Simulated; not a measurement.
# CH4ClFGe: single point from an input written key by key

Wanted for CH4ClFGe: a single point from an input written key by key.

All numbers are computed with an electronic-structure code, driven from Python. Level of theory: PBE0/def2-SVP.

## (1) The system

Bond lengths: F1–Ge2 1.705 Å, Ge2–C3 1.929 Å, C3–Cl4 1.751 Å, Ge2–H5 1.564 Å, Ge2–H6 1.560 Å, C3–H7 1.171 Å, C3–H8 1.077 Å. Angles: F1–Ge2–C3 107.2°, F1–Ge2–H5 110.2°, F1–Ge2–H6 110.2°, C3–Ge2–H5 109.3°, C3–Ge2–H6 110.4°, H5–Ge2–H6 109.4°, Ge2–C3–Cl4 111.5°, Ge2–C3–H7 108.8°, Ge2–C3–H8 110.9°, Cl4–C3–H7 106.3°, Cl4–C3–H8 113.3°, H7–C3–H8 105.7°.

No structure file is read: the coordinates are typed or built in the script.

## (2) The code

Input file ch4clfge_deck.py:

```python
import dft as az
import numpy as np

DECK = '''
crystal:
  periodic: [false, false, false]
  atoms:
    - { symbol: F, position_ang: [-1.9834, 0.7557, -0.3277] }
    - { symbol: Ge, position_ang: [-0.3078, 0.8838, -0.0392] }
    - { symbol: C, position_ang: [0.3724, -0.9077, 0.1781] }
    - { symbol: Cl, position_ang: [0.2004, -1.8408, -1.2933] }
    - { symbol: H, position_ang: [0.4003, 1.5604, -1.2582] }
    - { symbol: H, position_ang: [-0.0443, 1.7263, 1.2472] }
    - { symbol: H, position_ang: [1.5211, -0.8505, 0.3987] }
    - { symbol: H, position_ang: [-0.0665, -1.3843, 1.0387] }
basis:
  gaussian: { orbitals: def2-SVP }
hamiltonian:
  xc: pbe0
output:
  forces: true
'''

session = az.Session.from_yaml(DECK)
summary = session.plan(threads=1).execute().report

print(f'E = {summary["free_energy_ev"]:.6f} eV = {summary["free_energy_ev"] / 27.211386246:.7f} Ha')
print('converged:', summary['converged'], ' doubts:', summary['published_state_doubts'] or 'none')
symbols = ['F', 'Ge', 'C', 'Cl', 'H', 'H', 'H', 'H']
state = summary['mean_field']['state']
print(f'mean field: {state["energy"]["hartree"]:.7f} Ha, <S^2> = {abs(state["spin_squared"]):.4f}, stability: {state.get("stability", {}).get("kind")}')

forces = np.array(summary['forces_ev_ang'])
print('largest force', round(float(np.linalg.norm(forces, axis=1).max()), 4), 'eV/A, rms', round(float(np.sqrt((forces ** 2).mean())), 4))
charges = summary['charge_distribution']
dipole = np.array(charges['dipole_moment_e_ang']) * 4.803205
print('dipole (D): {:.3f} {:.3f} {:.3f}, length {:.3f}'.format(*dipole, np.linalg.norm(dipole)))
print('atom  Mulliken   Lowdin')
for symbol, m, l in zip(symbols, charges['mulliken_charges_e'], charges['lowdin_charges_e']):
    print(f'{symbol:4s} {m:9.3f} {l:8.3f}')
```

## (3) The run

Launch:

```bash
python ch4clfge_deck.py
```

The log of the run:

```text
E = -72831.376651 eV = -2676.5037251 Ha
converged: True  doubts: none
mean field: -2676.5037251 Ha, <S^2> = 0.0000, stability: minimum
largest force 2.7938 eV/A, rms 0.8564
dipole (D): 1.996 0.502 1.654, length 2.641
atom  Mulliken   Lowdin
F       -0.390   -0.003
Ge       0.702    0.075
C       -0.253   -0.214
Cl      -0.136    0.204
H       -0.070   -0.048
H       -0.085   -0.053
H        0.121    0.039
H        0.111    0.001
```

It took 4.5 s on 1 thread of Arm Neoverse V1, shared host; peak memory 0.26 GiB.

## (4) Size and end state of the run

The report of the run holds:

| item | value |
| --- | --- |
| SCF cycles in all | 17 |
| orbitals | 98 |
| total energy (eV) | -72831.37665 |

## (5) The command-line twin

The engine's input of that run, saved to a file, gives the whole log.

Input file input.yaml:

```yaml
crystal:
  periodic: [false, false, false]
  atoms:
    - { symbol: F, position_ang: [-1.9834, 0.7557, -0.3277] }
    - { symbol: Ge, position_ang: [-0.3078, 0.8838, -0.0392] }
    - { symbol: C, position_ang: [0.3724, -0.9077, 0.1781] }
    - { symbol: Cl, position_ang: [0.2004, -1.8408, -1.2933] }
    - { symbol: H, position_ang: [0.4003, 1.5604, -1.2582] }
    - { symbol: H, position_ang: [-0.0443, 1.7263, 1.2472] }
    - { symbol: H, position_ang: [1.5211, -0.8505, 0.3987] }
    - { symbol: H, position_ang: [-0.0665, -1.3843, 1.0387] }
basis:
  gaussian: { orbitals: def2-SVP }
hamiltonian:
  xc: pbe0
output:
  forces: true
```

Launch:

```bash
dft run input.yaml --threads 1 --pin off --max-ram 4096MiB --backend cpu --events-out ev --progress --plain --runs-dir out
```

The log of the run, shortened:

```text
Warning: RAYON_NUM_THREADS=1 ignored (pool sized by the plan → 1); use --threads N
[...]
Functional definition: PBE0
[...]
954 factors; integrals over basis functions are off by at most 1.4e-3 eV
[...]
mean field -72831.37662657 eV, -2676.5037241463 hartree, gradient 2.2e-5 eV, S^2 0.000000; 0 other end points of the search recorded, 0 dependent functions left out
[...]
reference -72831.37665126 eV, -2676.5037250538 hartree; 34, 34 occupied and 64, 64 virtual orbitals, 954 factors
Total energy: -72831.37665126 eV, -2676.5037250538 hartree
Atom 0 at    -1.983400     0.755700    -0.327700 Å, force    -1.078398     0.045708    -0.150570 eV/Å
Atom 1 at    -0.307800     0.883800    -0.039200 Å, force     1.632958     0.832282     0.029706 eV/Å
Atom 2 at     0.372400    -0.907700     0.178100 Å, force     2.727114     0.523239     0.306808 eV/Å
Atom 3 at     0.200400    -1.840800    -1.293300 Å, force    -0.266489    -0.480683    -0.443497 eV/Å
Atom 4 at     0.400300     1.560400    -1.258200 Å, force    -0.391662    -0.188157     0.241981 eV/Å
Atom 5 at    -0.044300     1.726300     1.247200 Å, force    -0.271198    -0.188192    -0.198010 eV/Å
Atom 6 at     1.521100    -0.850500     0.398700 Å, force    -1.865083     0.065470    -0.240448 eV/Å
Atom 7 at    -0.066500    -1.384300     1.038700 Å, force    -0.487242    -0.609667     0.454031 eV/Å
Dipole moment:     0.415608     0.104560     0.344327 e Å
```

Run time: 4.3 s. Hardware: 1 thread of Arm Neoverse V1, shared host; peak memory 0.21 GiB.

Script and command line differ by 0.000 meV in the energy.

## (6) Summary of results

```
     quantity           value
 total energy  -72831.3767 eV
largest force      2.794 eV/Å
dipole moment          2.64 D
```

In words: Forces reach 2.79 eV/Å, so the atoms aren't at rest. Caveats:
- The geometry is a force-field or estimated start, not a minimum of this method, and the basis set is short of its limit.
- The Löwdin charges here are taken after orthogonalising the functions within each atom; they differ from plain Löwdin charges, and their signs can be unphysical.
